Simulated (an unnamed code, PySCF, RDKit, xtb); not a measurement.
**C3HAl+: from the formula to a structure**

Given the formula C3HAl+ (charge +1, odd number of electrons) and nothing else, which arrangement of the atoms is the most stable in the gas at 298.15 K, and what are its properties?

The funnel: GFN2-xTB relaxations, single points with a density functional, relaxations at B3LYP-D3(BJ)/def2-SVP, harmonic vibrations, and a last energy at a higher level. All values are calculated.

6 further runs of the same task are left out: 2 that didn't finish, 4 set aside as unsound or not needed.

## (1) Possible bonding patterns

All bonding patterns within simple valence rules are listed by program: one Lewis structure each, at most two rings and one unusual centre or charged pair. O–O, O–halogen and N–halogen bonds and N–N–N chains are not drawn. That gives 8 candidates.

| label | SMILES | spin |
| --- | --- | --- |
| c023 | [CH]1[c]2[Al+][c]21 | doublet |
| c099 | [C]1=[C]2[Al+][C@H]12 | doublet |
| c184 | [CH+]=C=[C][Al] | doublet |
| c540 | [C+]#C[CH][Al] | doublet |
| c564 | [Al][c]1[c][cH+]1 | doublet |
| c659 | [C+]1=[C]2[AlH][C]12 | doublet |
| c809 | [Al][CH]1[C]=[C+]1 | doublet |
| c836 | [C]1=[C]2[CH+][Al]12 | doublet |

Candidates are built by distance geometry, with a force field where one applies, in up to four conformers (letters a to d). 10 starts with atoms placed at random are added, to find patterns that the rules miss.

## (2) First filter: tight binding

All 18 starts are relaxed the same way. One of them, c023a (enumerated, embedded by distance geometry and UFF), in full:

Input file start.xyz:

```xyz
5
c023a
C     -1.292175    -0.808448    -0.794356
C     -1.576955    -2.169630    -1.256700
C     -2.564379    -1.254895    -0.381853
Al    -2.377852    -0.739333    -2.034722
H     -0.531283    -0.813332     0.036448
```

Run with:

```
$ xtb start.xyz --gfn 2 --opt --chrg 1 --uhf 1
```

The log of the run, shortened:

```text
* xtb version 6.7.1
[...]
          :  # basis functions                  23          :
[...]
          :  # electrons                        15          :
[...]
          :  Hamiltonian                  GFN2-xTB          :
[...]
          :  net charge                          1          :
          :  unpaired electrons                  1          :
[...]
   *** convergence criteria satisfied after 21 iterations ***
[...]
   *** GEOMETRY OPTIMIZATION CONVERGED AFTER 22 ITERATIONS ***
[...]
   *** convergence criteria satisfied after 3 iterations ***
[...]
         ::                     SUMMARY                     ::
         :::::::::::::::::::::::::::::::::::::::::::::::::::::
         :: total energy              -7.278159412269 Eh    ::
         :: gradient norm              0.001084979458 Eh/a0 ::
         :: HOMO-LUMO gap              2.651906539601 eV    ::
         ::.................................................::
         :: SCC energy                -7.407671462794 Eh    ::
         :: -> isotropic ES            0.138232919765 Eh    ::
         :: -> anisotropic ES         -0.011353439172 Eh    ::
         :: -> anisotropic XC          0.007666698027 Eh    ::
         :: -> dispersion             -0.002292393585 Eh    ::
         :: repulsion energy           0.129512050525 Eh    ::
         :: add. restraining           0.000000000000 Eh    ::
         :: total charge               1.000000000000 e     ::
         :::::::::::::::::::::::::::::::::::::::::::::::::::::
[...]
         8        1.0015           -0.6279010             -17.0861 (HOMO)
         9                         -0.5304452             -14.4341 (LUMO)
[...]
     #   Z          covCN         q      C6AA      α(0)
     1   6 C        2.898     0.117    25.432     8.268
     2   6 C        2.790    -0.016    28.399     8.729
     3   6 C        2.789    -0.016    28.398     8.729
     4  13 Al       1.673     0.713   174.612    32.351
     5   1 H        0.926     0.202     1.087     1.630
[...]
     #   Z sym  total        # sym  WBO       # sym  WBO       # sym  WBO
 ---------------------------------------------------------------------------
     1   6 C    3.843 --     2 C    1.406     3 C    1.403     5 H    0.920
                             4 Al   0.115
     2   6 C    3.505 --     1 C    1.406     3 C    1.250     4 Al   0.842
     3   6 C    3.499 --     1 C    1.403     2 C    1.250     4 Al   0.838
     4  13 Al   1.818 --     2 C    0.842     3 C    0.838     1 C    0.115
     5   1 H    0.959 --     1 C    0.920
 ---------------------------------------------------------------------------
[...]
molecular dipole:
                 x           y           z       tot (Debye)
 q only:       -4.557      -2.320      -3.095
   full:       -4.583      -2.324      -3.124      15.285
molecular quadrupole (traceless):
[...]
          | TOTAL ENERGY               -7.278159412269 Eh   |
          | GRADIENT NORM               0.001084979458 Eh/α |
          | HOMO-LUMO GAP               2.651906539601 eV   |
           -------------------------------------------------
[...]
```

## (3) Distinct minima at GFN2-xTB

18 of the 18 relaxations converged; 11 ended on a minimum already found. 7 distinct structures remain:

| label | start | SMILES after | spin | energy (kcal/mol) | note |
| --- | --- | --- | --- | --- | --- |
| c184a | drawn and random | [CH+]=C=[C][Al] | doublet | 0.0 |  |
| c895 | random and drawn | [CH]1[c]2[Al+][c]21 | doublet | 10.2 |  |
| c809a | drawn and random | [Al][c]1[c][cH+]1 | doublet | 20.8 | bonds changed |
| c533 | random | [C]1[C][Al][CH]1 ‡ | doublet | 34.3 |  |
| c696 | random and drawn | [C+]#C[CH][Al] | doublet | 38.2 |  |
| c659a | drawn | [C+]1=[C]2[AlH][C]12 | doublet | 45.2 |  |
| c107 | random | [C][C][Al][CH] ‡ | doublet | 81.3 |  |

‡ marks the bonded skeleton alone, with all bonds drawn single: no Lewis structure was assigned that passes a check against the bond lengths.

GFN2-xTB has no spin polarisation, so it can't rank spin states and is rough for open shells.

## (4) Screening with a density functional

A choice of the minima (the low ones first, few conformers of a pattern, up to a cap) and the lowest that fell apart get a single point at r2SCAN-D4/def2-SVP on the tight-binding geometry, and one at HF/STO-3G for comparison. The first, c184a:

Input file input.yaml:

```yaml
crystal:
  periodic: [false, false, false]
  atoms:
    - {symbol: C, position_ang: [-0.397413, -0.662690, -0.623447]}
    - {symbol: C, position_ang: [-1.511368, -1.112867, -0.954282]}
    - {symbol: C, position_ang: [-2.568399, -1.590339, -1.562934]}
    - {symbol: Al, position_ang: [-4.333877, -2.131636, -1.000574]}
    - {symbol: H, position_ang: [0.560534, -0.283154, -0.376090]}
basis:
  gaussian: {orbitals: def2-SVP}
total_charge: 1
magnetization: {spin_polarized: true, initial_magnetization: 1}
hamiltonian: {xc: r2scan, dispersion: d4}
scf: {lower_state_search: "off"}
```

Run with:

```
$ dft run input.yaml --threads 1 --pin off --max-ram 2610MiB --events-out events.jsonl --progress --plain --runs-dir runs
```

The log of the run, shortened:

```text
Warning: RAYON_NUM_THREADS=1 ignored (pool sized by the plan → 1); use --threads N
Functional definition: r2SCAN
  name "r2SCAN"
[...]
725 factors; their error is unknown
[...]
mean field -9704.01706729 eV, -356.6160496038 hartree, gradient 3.7e-6 eV, S^2 1.434265; 0 other end points of the search recorded, 0 dependent functions left out
reference -9704.01708043 eV, -356.6160500868 hartree; 16, 15 occupied and 49, 50 virtual orbitals, 725 factors
Total energy: -9704.04028187 eV, -356.6169027241 hartree
Checks for a lower state left out: stability, starts, cluster_reference, orbital_swaps, neighbouring_geometries, increment
```

Wall time 8.1 s (1 thread of AMD EPYC (Zen 3), shared host).

Relative energies in kcal/mol, each column from its lowest structure that stays in one piece:

| label | SMILES | spin | GFN2-xTB | HF/STO-3G | r2SCAN-D4/def2-SVP |
| --- | --- | --- | --- | --- | --- |
| c895 | [CH]1[c]2[Al+][c]21 | doublet | 10.2 | 41.7 | 0.0 |
| c184a | [CH+]=C=[C][Al] | doublet | 0.0 | 0.0 | 0.2 |
| c809a | [Al][c]1[c][cH+]1 | doublet | 20.8 | 26.2 | 9.2 |
| c533 | [C]1[C][Al][CH]1 ‡ | doublet | 34.3 | 59.7 | 32.0 |

‡ marks the bonded skeleton alone, with all bonds drawn single: no Lewis structure was assigned that passes a check against the bond lengths.

## (5) Refinement at B3LYP-D3(BJ)/def2-SVP

3 candidates are relaxed at B3LYP-D3(BJ)/def2-SVP (chosen among the lowest in one piece). The first, c895:

Input file input.yaml:

```yaml
crystal:
  periodic: [false, false, false]
  atoms:
    - {symbol: C, position_ang: [0.131944, -0.634795, 0.154710]}
    - {symbol: C, position_ang: [0.128446, 0.692250, 0.501667]}
    - {symbol: C, position_ang: [-0.550052, 0.400658, -0.653246]}
    - {symbol: Al, position_ang: [-0.767179, -1.439050, -1.472247]}
    - {symbol: H, position_ang: [0.441841, 1.444428, 1.197735]}
basis:
  gaussian: {orbitals: def2-SVP}
total_charge: 1
magnetization: {spin_polarized: true, initial_magnetization: 1}
hamiltonian: {xc: {name: B3LYP}, dispersion: d3bj}
relax: {f_tol: 0.003}
```

Run with:

```
$ dft run input.yaml --threads 1 --pin off --max-ram 2610MiB --events-out events.jsonl --progress --plain --runs-dir runs
```

The log of the run, shortened:

```text
Warning: RAYON_NUM_THREADS=1 ignored (pool sized by the plan → 1); use --threads N
[...]
Functional definition: B3LYP
  name "B3LYP"
[...]
726 factors; integrals over basis functions are off by at most 1.9e-4 eV
[...]
mean field -9707.09688250 eV, -356.7292307252 hartree, gradient 7.7e-5 eV, S^2 0.752483; 0 other end points of the search recorded, 0 dependent functions left out
[...]
reference -9707.09708832 eV, -356.7292382889 hartree; 16, 15 occupied and 49, 50 virtual orbitals, 726 factors
relax step   1: F+E_penalty+E_count = -9707.30247002 eV  Δ(F+E_penalty+E_count) = +0.000e0 eV  max|allowed force component| = 1.133e0 eV/Å  Δτ_max = 0.0000 Å  (32 SCF iters, accepted)
[...]
relax step   6: F+E_penalty+E_count = -9707.38683544 eV  Δ(F+E_penalty+E_count) = -2.867e-5 eV  max|allowed force component| = 7.506e-3 eV/Å  Δτ_max = 0.0006 Å  (25 SCF iters, accepted)
[...]
relax step   7: F+E_penalty+E_count = -9707.38683825 eV  Δ(F+E_penalty+E_count) = -2.803e-6 eV  max|allowed force component| = 6.707e-5 eV/Å  Δτ_max = 0.0003 Å  (24 SCF iters, accepted)
726 factors; integrals over basis functions are off by at most 1.8e-4 eV
[...]
mean field -9707.18019679 eV, -356.7322924688 hartree, gradient 2.8e-5 eV, S^2 0.751357; 1 other end points of the search recorded, 0 dependent functions left out
[...]
reference -9707.18040212 eV, -356.7323000145 hartree; 16, 15 occupied and 49, 50 virtual orbitals, 726 factors
Total energy: -9707.38704357 eV, -356.7398939481 hartree
Atom 0 at     0.131654    -0.652862     0.153219 Å, force     0.000024     0.000051     0.000023 eV/Å
Atom 1 at     0.119034     0.669957     0.480396 Å, force    -0.000055     0.000006    -0.000048 eV/Å
Atom 2 at    -0.561808     0.399041    -0.668566 Å, force     0.000037     0.000051     0.000042 eV/Å
Atom 3 at    -0.744492    -1.389607    -1.427221 Å, force    -0.000010    -0.000042    -0.000004 eV/Å
Atom 4 at     0.440613     1.436962     1.190791 Å, force     0.000004    -0.000067    -0.000013 eV/Å
Dipole moment:    -0.133550    -0.318522    -0.295032 e Å
```

Run time: 49 s. Hardware: 1 thread of AMD EPYC (Zen 3), shared host.

Energy change by step (eV): 0.0000, -0.0666, -0.0833, -0.0843, -0.0843, -0.0844, -0.0844.

After the run. Bond lengths: C1–C2 1.363 Å, C1–C3 1.504 Å, C2–C3 1.363 Å, C1–Al4 1.951 Å, C3–Al4 1.951 Å, C2–H5 1.094 Å. Angles: C1–C2–C3 67.0°, C2–C1–C3 56.5°, C2–C1–Al4 123.8°, C3–C1–Al4 67.3°, C1–C3–C2 56.5°, C1–C3–Al4 67.3°, C2–C3–Al4 123.8°, C1–Al4–C3 45.3°, C1–C2–H5 146.5°, C3–C2–H5 146.5°.

## (6) The relaxed candidates

| label | spin | r2SCAN-D4/def2-SVP (kcal/mol) | B3LYP-D3(BJ)/def2-SVP, relaxed (kcal/mol) | time |
| --- | --- | --- | --- | --- |
| c184a | doublet | 0.2 | 0.0 | 1.8 min |
| c809a | doublet | 9.2 | 2.6 | 71 s |
| c895 | doublet | 0.0 | 3.5 | 49 s |

c184a: Bond lengths: C1–C2 1.261 Å, C2–C3 1.309 Å, C3–Al4 1.984 Å, C1–H5 1.082 Å. Angles: C1–C2–C3 174.5°, C2–C3–Al4 142.7°, C2–C1–H5 179.5°.

c809a: Bond lengths: C1–C2 1.407 Å, C1–C3 1.348 Å, C2–C3 1.370 Å, C2–Al4 2.259 Å, C1–H5 1.094 Å. Angles: C1–C2–C3 58.1°, C1–C2–Al4 154.2°, C3–C2–Al4 147.7°, C2–C1–C3 59.6°, C1–C3–C2 62.3°, C2–C1–H5 146.2°, C3–C1–H5 154.2°.

c895: Bond lengths: C1–C2 1.363 Å, C1–C3 1.504 Å, C2–C3 1.363 Å, C1–Al4 1.951 Å, C3–Al4 1.951 Å, C2–H5 1.094 Å. Angles: C1–C2–C3 67.0°, C2–C1–C3 56.5°, C2–C1–Al4 123.8°, C3–C1–Al4 67.3°, C1–C3–C2 56.5°, C1–C3–Al4 67.3°, C2–C3–Al4 123.8°, C1–Al4–C3 45.3°, C1–C2–H5 146.5°, C3–C2–H5 146.5°.

## (7) Are they minima? Harmonic frequencies

The lowest few in one piece go on as finalists. Harmonic vibrations at B3LYP-D3(BJ)/def2-SVP test each finalist and give the zero-point energy and the thermal terms. The first, c184a:

Input file input.yaml:

```yaml
crystal:
  periodic: [false, false, false]
  atoms:
    - {symbol: C, position_ang: [-0.361348, -0.653943, -0.643135]}
    - {symbol: C, position_ang: [-1.477073, -1.111131, -1.010886]}
    - {symbol: C, position_ang: [-2.589422, -1.587860, -1.510506]}
    - {symbol: Al, position_ang: [-4.422336, -2.166062, -1.016413]}
    - {symbol: H, position_ang: [0.599655, -0.261690, -0.336387]}
basis:
  gaussian:
    orbitals: def2-SVP
total_charge: 1
magnetization:
  spin_polarized: true
  initial_magnetization: 1
hamiltonian:
  xc: {name: B3LYP}
  dispersion: d3bj
scf:
  lower_state_search: "off"
phonons: {}
```

Run with:

```
$ dft run input.yaml --threads 1 --pin off --max-ram 2610MiB --events-out events.jsonl --progress --plain --runs-dir runs
```

The log of the run, shortened:

```text
Warning: RAYON_NUM_THREADS=1 ignored (pool sized by the plan → 1); use --threads N
[... 2 set-up lines as earlier in the session ...]
[...]
716 factors; integrals over basis functions are off by at most 3.0e-4 eV
[...]
mean field -9707.33369371 eV, -356.7379333766 hartree, gradient 4.5e-6 eV, S^2 1.174234; 0 other end points of the search recorded, 0 dependent functions left out
[...]
reference -9707.33390960 eV, -356.7379413106 hartree; 16, 15 occupied and 49, 50 virtual orbitals, 716 factors
[...]
716 factors; integrals over basis functions are off by at most 3.0e-4 eV
mean field -9707.33346618 eV, -356.7379250151 hartree, gradient 3.0e-6 eV, S^2 1.175175; 0 other end points of the search recorded, 0 dependent functions left out
[...]
reference -9707.33368213 eV, -356.7379329513 hartree; 16, 15 occupied and 49, 50 virtual orbitals, 716 factors
[...]
716 factors; integrals over basis functions are off by at most 3.0e-4 eV
[...]
mean field -9707.33367401 eV, -356.7379326526 hartree, gradient 1.6e-6 eV, S^2 1.174254; 0 other end points of the search recorded, 0 dependent functions left out
[...]
reference -9707.33388991 eV, -356.7379405871 hartree; 16, 15 occupied and 49, 50 virtual orbitals, 716 factors
Total energy: -9707.53935030 eV, -356.7454911171 hartree
Atom 0 at    -0.361348    -0.653943    -0.643135 Å, force    -0.001335    -0.000563    -0.000720 eV/Å
Atom 1 at    -1.477073    -1.111131    -1.010886 Å, force     0.000056     0.000070     0.000197 eV/Å
Atom 2 at    -2.589422    -1.587860    -1.510506 Å, force     0.000784     0.000301     0.000234 eV/Å
Atom 3 at    -4.422336    -2.166062    -1.016413 Å, force     0.000107     0.000041     0.000031 eV/Å
Atom 4 at     0.599655    -0.261690    -0.336387 Å, force     0.000388     0.000152     0.000258 eV/Å
Dipole moment:    -0.299167    -0.085498     0.136971 e Å
Vibrations: 134.28 313.31 383.43 444.73 453.38 754.56 1297.24 1876.76 3380.69 cm⁻¹, zero-point energy 0.560307 eV
Checks for a lower state left out: stability, starts, cluster_reference, orbital_swaps, neighbouring_geometries, increment
```

Run time: 2.1 min. Hardware: 1 thread of AMD EPYC (Zen 3), shared host.

## (8) Thermal terms of the finalists

At 298.15 K and 1 atm, ideal gas, rigid rotor and harmonic oscillator:

| label | SMILES | spin | point group | lowest mode (cm⁻¹) | zero-point (kcal/mol) | G − E (kcal/mol) |
| --- | --- | --- | --- | --- | --- | --- |
| c184a | [CH+]=C=[C][Al] | doublet | Cs | 134 | 12.9 | -4.4 |
| c809a | [Al][c]1[c][cH+]1 | doublet | Cs | 164 | 13.9 | -3.8 |
| c895 | [CH]1[c]2[Al+][c]21 | doublet | C2v | 279 | 14.7 | -1.6 |

## (9) Energies at the top level

Each finalist gets a single point at CCSD(T)/def2-SVP + MP2/def2-TZVPP - MP2/def2-SVP.

c184a, CCSD(T)/def2-SVP:

input.yaml: that of step 7 with these lines changed.

```diff
@@ -9,13 +9,6 @@
 basis:
-  gaussian:
-    orbitals: def2-SVP
+  gaussian: {orbitals: def2-SVP}
+scf: {omitted_lower_state_checks: [cluster_reference]}
 total_charge: 1
-magnetization:
-  spin_polarized: true
-  initial_magnetization: 1
-hamiltonian:
-  xc: {name: B3LYP}
-  dispersion: d3bj
-scf:
-  lower_state_search: "off"
-phonons: {}
+magnetization: {spin_polarized: true, initial_magnetization: 1}
+correlation: {method: ccsd_t, frozen_orbitals: {Al: 5, H: 0, C: 1}}
```

Run with:

```
$ dft run input.yaml --threads 1 --pin off --max-ram 2610MiB --events-out events.jsonl --progress --plain --runs-dir runs
```

The log of the run, shortened:

```text
Warning: RAYON_NUM_THREADS=1 ignored (pool sized by the plan → 1); use --threads N
Functional definition: HF
  name "HF"
[...]
645 factors; integrals over basis functions are off by at most 1.2e-3 eV
[...]
mean field -9674.57929324 eV, -355.5342313612 hartree, gradient 7.5e-6 eV, S^2 2.014095; 14 other end points of the search recorded, 0 dependent functions left out
8 core orbitals not correlated: weight in the atoms' cores, before any rotation towards them, 1.000 or more for the frozen orbitals, at most 0.000 for the correlated occupied ones
reference -9674.57929324 eV, -355.5342313612 hartree; 8, 7 occupied and 49, 50 virtual orbitals, 645 factors
second order -8.71094191 eV of doubles, -0.00000000 eV of singles
cycle   1  -9.21002510 eV  change   -5.0e-1 eV  update   1.2e-1
[...]
cycle  19  -10.12017343 eV  change    7.8e-6 eV  update   1.4e-5
perturbative correction -0.56841481 eV, -0.0208888590 hartree
Total energy: -9685.26788148 eV, -355.9270297340 hartree
Checks for a lower state left out: cluster_reference
```

Run time: 36 s. Hardware: 1 thread of AMD EPYC (Zen 3), shared host.

## (10) c184a at MP2/def2-TZVPP

input.yaml: that of step 9 with these lines changed.

```diff
@@ -9,6 +9,10 @@
 basis:
-  gaussian: {orbitals: def2-SVP}
-scf: {omitted_lower_state_checks: [cluster_reference]}
+  gaussian:
+    orbitals: def2-TZVPP
 total_charge: 1
-magnetization: {spin_polarized: true, initial_magnetization: 1}
-correlation: {method: ccsd_t, frozen_orbitals: {Al: 5, H: 0, C: 1}}
+magnetization:
+  spin_polarized: true
+  initial_magnetization: 1
+correlation:
+  method: mp2
+  frozen_orbitals: {Al: 5, H: 0, C: 1}
```

Run with:

```
$ dft run input.yaml --threads 1 --pin off --max-ram 2610MiB --events-out events.jsonl --progress --plain --runs-dir runs
```

The log of the run, shortened:

```text
Warning: RAYON_NUM_THREADS=1 ignored (pool sized by the plan → 1); use --threads N
[... 2 set-up lines as earlier in the session ...]
[...]
918 factors; integrals over basis functions are off by at most 8.3e-4 eV
[...]
mean field -9680.35409979 eV, -355.7464515876 hartree, gradient 1.8e-6 eV, S^2 1.998176; 19 other end points of the search recorded, 0 dependent functions left out
8 core orbitals not correlated: weight in the atoms' cores, before any rotation towards them, 1.000 or more for the frozen orbitals, at most 0.000 for the correlated occupied ones
reference -9680.35409979 eV, -355.7464515876 hartree; 8, 7 occupied and 133, 134 virtual orbitals, 918 factors
second order -10.72242588 eV of doubles, -0.00000000 eV of singles
Total energy: -9691.07652567 eV, -356.1404934708 hartree
```

Wall time 3.6 min (1 thread of AMD EPYC (Zen 3), shared host).

## (11) c809a at CCSD(T)/def2-SVP

Input file input.yaml:

```yaml
crystal:
  periodic: [false, false, false]
  atoms:
    - {symbol: C, position_ang: [-1.912257, -1.142583, -1.797682]}
    - {symbol: C, position_ang: [-1.527533, -1.306124, -0.454221]}
    - {symbol: C, position_ang: [-1.914995, -2.365925, -1.231444]}
    - {symbol: Al, position_ang: [-0.811473, -0.576808, 1.560758]}
    - {symbol: H, position_ang: [-2.061541, -0.437907, -2.620603]}
basis:
  gaussian: {orbitals: def2-SVP}
total_charge: 1
magnetization: {spin_polarized: true, initial_magnetization: 1}
correlation: {method: ccsd_t, frozen_orbitals: {Al: 5, H: 0, C: 1}}
scf: {omitted_lower_state_checks: [cluster_reference]}
```

Run with:

```
$ dft run input.yaml --threads 1 --pin off --max-ram 2610MiB --events-out events.jsonl --progress --plain --runs-dir runs
```

The log of the run, shortened:

```text
Warning: RAYON_NUM_THREADS=1 ignored (pool sized by the plan → 1); use --threads N
[... 2 set-up lines as earlier in the session ...]
[...]
647 factors; integrals over basis functions are off by at most 1.1e-3 eV
[...]
mean field -9674.28034058 eV, -355.5232450535 hartree, gradient 2.9e-6 eV, S^2 0.792201; 8 other end points of the search recorded, 0 dependent functions left out
8 core orbitals not correlated: weight in the atoms' cores, before any rotation towards them, 1.000 or more for the frozen orbitals, at most 0.000 for the correlated occupied ones
reference -9674.28034058 eV, -355.5232450535 hartree; 8, 7 occupied and 49, 50 virtual orbitals, 647 factors
second order -9.81832493 eV of doubles, -0.00000000 eV of singles
cycle   1  -10.20068222 eV  change   -3.8e-1 eV  update   1.0e-1
[...]
cycle  15  -10.76276152 eV  change    1.1e-5 eV  update   4.5e-6
perturbative correction -0.51583538 eV, -0.0189566006 hartree
Total energy: -9685.55893748 eV, -355.9377258447 hartree
Checks for a lower state left out: cluster_reference
```

Run time: 33 s. Hardware: 1 thread of AMD EPYC (Zen 3), shared host.

The reference is strongly spin-contaminated for c184a (⟨S²⟩ 2.01), c184a (⟨S²⟩ 2.00), so the correlated energies there are unreliable.

[end of part 1 of 2]
